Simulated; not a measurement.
**ScAs: how the settings move a single-point run**

How sensitive is a single-point run of ScAs to its settings? A reference run comes first, then six runs with altered input.

Computed with an electronic-structure code (reference: DFT, PBE, plane waves, PAW, unless a step's input says otherwise).

1 further run of the same task is left out (it didn't finish).

### 1 The starting structure

It takes space group Fm-3m (No. 225, cubic). The conventional cell has a = 5.474 Å, b = 5.474 Å, c = 5.474 Å, α = 90.00°, β = 90.00°, γ = 90.00°. Sc (site symmetry m-3m) is surrounded by 6 As at 2.74 Å. Around As (site symmetry m-3m) lie 6 Sc at 2.74 Å.

Coordinates:

```
CELL_PARAMETERS angstrom
0.00000 2.73714 2.73714
2.73714 0.00000 2.73714
2.73714 2.73714 0.00000
ATOMIC_POSITIONS crystal
Sc 0.00000 0.00000 0.00000
As 0.50000 0.50000 0.50000
```

### 2 Baseline

input.yaml reads:

```yaml
crystal:
  lattice:
    - [0.0, 2.7371433426, 2.7371433426]
    - [2.7371433426, 0.0, 2.7371433426]
    - [2.7371433426, 2.7371433426, 0.0]
  atoms:
    - { symbol: Sc, position: [0.0, 0.0, 0.0] }
    - { symbol: As, position: [0.5, 0.5, 0.5] }
kpoints:
  mp_grid: { grid: [6, 6, 6] }
hamiltonian:
  xc: pbe
scf:
  occupations: { method: fermi_dirac, width: 0.02 }
  n_extra_bands: 4
output:
  forces: true
  stress: true
  eigenvalues: true
```

Started as:

```sh
> dft run input.yaml --threads 4 --pin off --max-ram 3686MiB --backend cpu --events-out ev --progress --plain --runs-dir out
```

### 3 Changed: ecutwfc 350

Changes to input.yaml since step 2:

```diff
@@ -19 +19,3 @@
   eigenvalues: true
+basis:
+  ecutwfc: 350
```

### 4 The same system, input altered

Changes to input.yaml since step 2:

```diff
@@ -13,3 +13,3 @@
 scf:
-  occupations: { method: fermi_dirac, width: 0.02 }
+  occupations: { method: fixed }
   n_extra_bands: 4
```

### 6 Variant: mixing.ndim 1

Changes to input.yaml since step 2:

```diff
@@ -15,2 +15,4 @@
   n_extra_bands: 4
+  mixing: { ndim: 1 }
+  max_iter: 94
 output:
```

### 7 Variant: ecutwfc 200

Changes to input.yaml since step 2:

```diff
@@ -19 +19,3 @@
   eigenvalues: true
+basis:
+  ecutwfc: 200
```

### 8 Variant: preconditioner resta

Changes to input.yaml since step 2:

```diff
@@ -15,2 +15,3 @@
   n_extra_bands: 4
+  mixing: { preconditioner: resta }
 output:
```

### 9 Variant: eigensolver.kind dense

Changes to input.yaml since step 2:

```diff
@@ -15,2 +15,3 @@
   n_extra_bands: 4
+  eigensolver: { kind: dense }
 output:
```

(Steps that only read results are left out.)

What does the calculation give? Wanted: for each run, ending; energy change; pressure; gap; force.

The runs gave:

| run | ending | energy change | pressure (GPa) | gap (eV) | force (eV/Å) | cycles | time |
| --- | --- | --- | --- | --- | --- | --- | --- |
| reference | converged | 0 | 0.6 | 0.00 | 0.00 | 6 | 0.67 s |
| 1: ecutwfc 350 | converged | +2.4 meV/atom | 0.6 | 0.00 | 0.00 | 6 | 0.47 s |
| 2: occupations.method fixed, width left out | converged | +20.3 meV/atom (σ→0) | 1.1 | 0.00 | 0.00 | 7 | 0.62 s |
| 3: mixing.ndim 1 | converged | 0.0 meV/atom | 0.6 | 0.00 | 0.00 | 15 | 0.82 s |
| 4: ecutwfc 200 | converged | +3.50 eV/atom | -1.2 | 0.00 | 0.00 | 7 | 0.52 s |
| 5: preconditioner resta | converged | 0.0 meV/atom | 0.6 | 0.00 | 0.00 | 6 | 0.68 s |
| 6: eigensolver.kind dense | converged | 0.0 meV/atom | 0.6 | 0.00 | 0.00 | 6 | 13 s |

Residual by cycle in the longest SCF loop of each run; runs are numbered as in the table. The quantity is the density residual dr2, in eV.

| cycle | reference | run 1 | run 2 | run 3 | run 4 | run 5 | run 6 |
| --- | --- | --- | --- | --- | --- | --- | --- |
| 1 | 8.9e-4 | 8.3e-4 | 0.00551 | 8.9e-4 | 0.258 | 8.9e-4 | 8.6e-4 |
| 2 | 1.1e-4 | 1.2e-4 | 0.00895 | 1.0e-4 | 0.0674 | 1.0e-4 | 1.1e-4 |
| 4 | 2.0e-7 | 1.5e-7 | 5.9e-5 | 1.6e-5 | 3.0e-4 | 1.3e-6 | 1.5e-7 |
| 5 | 1.7e-9 | 4.2e-9 | 4.9e-7 | 6.8e-6 | 5.9e-7 | 2.0e-7 | 8.1e-10 |
| 6 | 2.1e-11 | 4.6e-11 | 2.8e-7 | 2.9e-6 | 5.9e-8 | 6.9e-9 | 1.3e-11 |
| 7 | - | - | 1.7e-8 | 1.3e-6 | 1.1e-10 | - | - |
| 9 | - | - | - | 2.7e-7 | - | - | - |
| 10 | - | - | - | 1.2e-7 | - | - | - |
| 11 | - | - | - | 5.9e-8 | - | - | - |
| 12 | - | - | - | 2.9e-8 | - | - | - |
| 14 | - | - | - | 6.7e-9 | - | - | - |
| 15 | - | - | - | 3.2e-9 | - | - | - |

**Reading.** Run 2 forced a fixed filling on bands that overlap, as the log warns, so it is not on the ground state. Runs 1 and 4 ran under the cutoff that the potentials recommend, as the log warns, so basis error is mixed into their values, and swamps them where the cutoff is far short. Of the variants the dearest is «eigensolver.kind dense» (13 s), the cheapest «ecutwfc 350» (0.47 s), on a shared host.

Time and hardware: 7 timed runs behind this (inputs of 2 atoms) took 0.47 to 13 s of wall time each (median 0.67 s), on 4 threads of Intel Xeon Platinum 8259CL (Skylake/Cascade Lake). Of these: PBE single point, 0.67 s. The machines were shared, so the times are rough. The program was a development build.
